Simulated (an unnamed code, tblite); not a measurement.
## A script for TlAgTe2 (GFN2-xTB)

These are simulated results from tblite 0.8.0, not measurements. The cell was built from a prototype and was relaxed with r2SCAN in plane waves (unnamed code). It may be hypothetical. All runs are without spin polarisation.

Space group P-4m2 (No. 115), tetragonal; conventional cell a = 4.734 Å, c = 12.846 Å, 35.98 Å³ an atom. Around Ag lie 4 Te at 2.76–2.78 Å; around Te lie 4 Ag at 2.76 Å; around Te lie 2 Ag at 2.78 Å and 2 Tl at 2.90 Å; around Tl lie 4 Te at 2.90–3.02 Å; around Te lie 4 Tl at 3.02 Å.

tblite solves periodic systems at the zone centre alone, so the script builds a cluster of 2×2×1 conventional cells (32 atoms), which folds in a coarse mesh of k points.

The script, run.py:

```python
import json
from ase import Atoms
from ase.build import make_supercell
from ase.units import Bohr, GPa, Hartree
from tblite.interface import Calculator

atoms = Atoms(['Ag', 'Te', 'Ag', 'Te', 'Tl', 'Te', 'Tl', 'Te'],
              cell=[[4.73361583, 0.0, 0.0], [0.0, 4.73361583, 0.0], [0.0, 0.0, 12.84619798]],
              scaled_positions=[[0.5, 0.0, 0.889726618], [0.5, 0.5, 0.0], [0.0, 0.5, 0.110273382], [0.0, 0.0, 0.223831482], [0.5, 0.0, 0.354335831], [0.5, 0.5, 0.5], [0.0, 0.5, 0.645664169], [0.0, 0.0, 0.776168518]],
              pbc=True)
cluster = make_supercell(atoms, [[2, 0, 0], [0, 2, 0], [0, 0, 1]])
calc = Calculator('GFN2-xTB', cluster.numbers, cluster.positions / Bohr, lattice=cluster.cell[:] / Bohr, periodic=cluster.pbc)
calc.set('temperature', 0.02 / Hartree)
calc.set('max-iter', 150)
res = calc.singlepoint()
levels = res.get('orbital-energies') * Hartree
nv = round(res.get('orbital-occupations').sum() / 2)
cells = len(cluster) // len(atoms)
out = {'energy_per_cell': res.get('energy') * Hartree / cells, 'homo': levels[nv - 1], 'lumo': levels[nv],
       'stress': (-res.get('virial') * Hartree / cluster.get_volume() / GPa).tolist(), 'charges': res.get('charges')[:len(atoms)].tolist(), 'electrons': 2 * nv / cells}
json.dump(out, open('results.json', 'w'))
for key, value in out.items():
    print(key, value)
```

Command: `python run.py`.

Output:

```
------------------------------------------------------------
  cycle        total energy    energy error   density error
------------------------------------------------------------
      1     -94.06967689665  -9.4235929E+01   3.5746140E-01
      2     -75.33786994245   1.8731807E+01   5.3339760E-01
      3     -91.82657585249  -1.6488706E+01   2.6516109E-01
      4     -94.36283683283  -2.5362610E+00   2.2812468E-01
      5     -89.02306436226   5.3397725E+00   2.4576195E-01
      6     -93.50734840456  -4.4842840E+00   2.5536448E-01
      7     -94.21452871359  -7.0718031E-01   1.9207516E-01
      8     -94.49703353451  -2.8250482E-01   1.4819947E-01
      9     -94.60935658732  -1.1232305E-01   1.2523451E-01
     10     -94.58250769747   2.6848890E-02   1.0987026E-01
     11     -94.58944941805  -6.9417206E-03   1.0824326E-01
     12     -94.65205312216  -6.2603704E-02   9.8913570E-02
     13     -94.69104723543  -3.8994113E-02   8.4778323E-02
     14     -94.72416249109  -3.3115256E-02   7.5735623E-02
     15     -94.73104562122  -6.8831301E-03   7.0475898E-02
     16     -94.75504053199  -2.3994911E-02   5.9923829E-02
     17     -94.75888992668  -3.8493947E-03   5.6608242E-02
     18     -94.76118445525  -2.2945286E-03   5.3519004E-02
     19     -94.76325621144  -2.0717562E-03   5.0906131E-02
     20     -94.77466675901  -1.1410548E-02   3.6356467E-02
     21     -94.77262105105   2.0457080E-03   3.5031502E-02
     22     -94.77528637847  -2.6653274E-03   3.0553056E-02
     23     -94.77592745732  -6.4107884E-04   2.8753315E-02
     24     -94.77273920593   3.1882514E-03   3.0662473E-02
     25     -94.76864724963   4.0919563E-03   3.3938769E-02
     26     -94.77191517098  -3.2679213E-03   2.9928199E-02
     27     -94.77183387613   8.1294852E-05   2.7360691E-02
     28     -94.77337401419  -1.5401381E-03   2.3660031E-02
     29     -94.77460486045  -1.2308463E-03   2.1312258E-02
     30     -94.77598060566  -1.3757452E-03   1.8638732E-02
     31     -94.77639950190  -4.1889624E-04   1.7583276E-02
     32     -94.77722456350  -8.2506159E-04   1.4477952E-02
     33     -94.77775557519  -5.3101170E-04   1.1817278E-02
     34     -94.77817751717  -4.2194198E-04   8.3692879E-03
     35     -94.77855438843  -3.7687126E-04   4.5821237E-03
     36     -94.77866070778  -1.0631935E-04   2.9479096E-03
     37     -94.77869105482  -3.0347039E-05   2.4515642E-03
     38     -94.77869141405  -3.5923397E-07   2.4460330E-03
     39     -94.77869251866  -1.1046141E-06   2.4451333E-03
     40     -94.77876564650  -7.3127840E-05   7.6164130E-04
     41     -94.77875715173   8.4947763E-06   7.3720392E-04
     42     -94.77875292598   4.2257425E-06   8.6275933E-04
     43     -94.77875301534  -8.9359091E-08   9.1206698E-04
     44     -94.77874580997   7.2053768E-06   1.0575515E-03
     45     -94.77873134388   1.4466089E-05   1.3396306E-03
     46     -94.77875398429  -2.2640415E-05   9.6331359E-04
     47     -94.77875615108  -2.1667886E-06   9.0129358E-04
     48     -94.77875142895   4.7221360E-06   1.0798894E-03
     49     -94.77875910320  -7.6742586E-06   8.7086834E-04
     50     -94.77876723518  -8.1319790E-06   4.9291883E-04
     51     -94.77877027106  -3.0358767E-06   1.7522716E-04
     52     -94.77877052817  -2.5710975E-07   8.5808423E-05
     53     -94.77877053917  -1.0998420E-08   6.9827766E-05
     54     -94.77877051520   2.3963949E-08   9.8281183E-05
     55     -94.77877055439  -3.9189871E-08   4.6392451E-05
     56     -94.77877051577   3.8620385E-08   6.4124654E-05
     57     -94.77877051626  -4.8447646E-10   6.5835795E-05
     58     -94.77877054849  -3.2236528E-08   4.3300155E-05
     59     -94.77877053976   8.7353556E-09   5.0391972E-05
     60     -94.77877055695  -1.7192633E-08   3.8297783E-05
     61     -94.77877056036  -3.4092125E-09   3.1335417E-05
     62     -94.77877056404  -3.6764476E-09   2.6989734E-05
     63     -94.77877056332   7.2259354E-10   2.7620586E-05
     64     -94.77877056159   1.7243877E-09   2.8418220E-05
     65     -94.77877056175  -1.6306956E-10   2.7765519E-05
     66     -94.77877056209  -3.3564618E-10   2.7874991E-05
     67     -94.77877056218  -9.3564267E-11   2.7702962E-05
     68     -94.77877056354  -1.3579893E-09   2.6885214E-05
     69     -94.77877056566  -2.1174031E-09   2.5552261E-05
     70     -94.77877056847  -2.8127545E-09   2.2699848E-05
     71     -94.77877057028  -1.8136177E-09   1.7773030E-05
------------------------------------------------------------

energy_per_cell -644.7654282257403
homo -8.077600054945004
lumo -8.07759914144688
stress [[6.204935631614374, 1.5605994293033613e-06, -4.920762128058715e-07], [1.560599429328442e-06, 6.204880398290272, 5.939892270789836e-07], [-4.920762126663699e-07, 5.939892271316592e-07, 4.686747057987742]]
charges [-0.003025111488529353, -0.06013854854636941, -0.0030212444049889653, -0.007091417094153231, 0.06012974333530563, -0.03987172689152545, 0.06012906315508504, -0.007068073101433538]
electrons 52.0
```

The cycle table is in hartree for the whole cluster, and the lines after it are in eV (the energy for one cell). The printed stress is in GPa and positive in compression, and the pressure is its mean diagonal.

GFN2-xTB gives no gap at the points read. On the same cell, plane-wave PBE (unnamed code, 6×6×2 k points and the special points) gives no gap (an overlap of 0.39 eV at the points read) and r2SCAN no gap (an overlap of 0.32 eV at the points read); on shared hosts these took about 57 and 110 core-seconds on the 8-atom cell. Spin-orbit coupling, left out in all these runs, can cut or reorder the gap by tenths of an eV, up to about 1 eV with Pb or Bi.

The same script was run on cells scaled at fixed shape and fractional coordinates:

```tsv
volume (Å³/atom)	energy (meV/atom)	pressure (GPa, positive in compression)	gap (eV)
31.66	259.1	14.34	0.00
33.82	100.7	9.36	0.00
35.98	0.0	5.70	0.00
38.14	-57.8	2.94	0.00
40.30	-83.2	0.83	0.00
```

The minimum lies beyond the largest of these volumes.

xTB was fitted mostly to molecules, and a small cluster samples few k points, so gaps, pressures and kinks along a curve can be far from a solid's.

Spin-orbit coupling is left out; in compounds of Pb, Bi, Tl or Hg it can lower a gap by up to about 1 eV, split its edges or invert the bands.
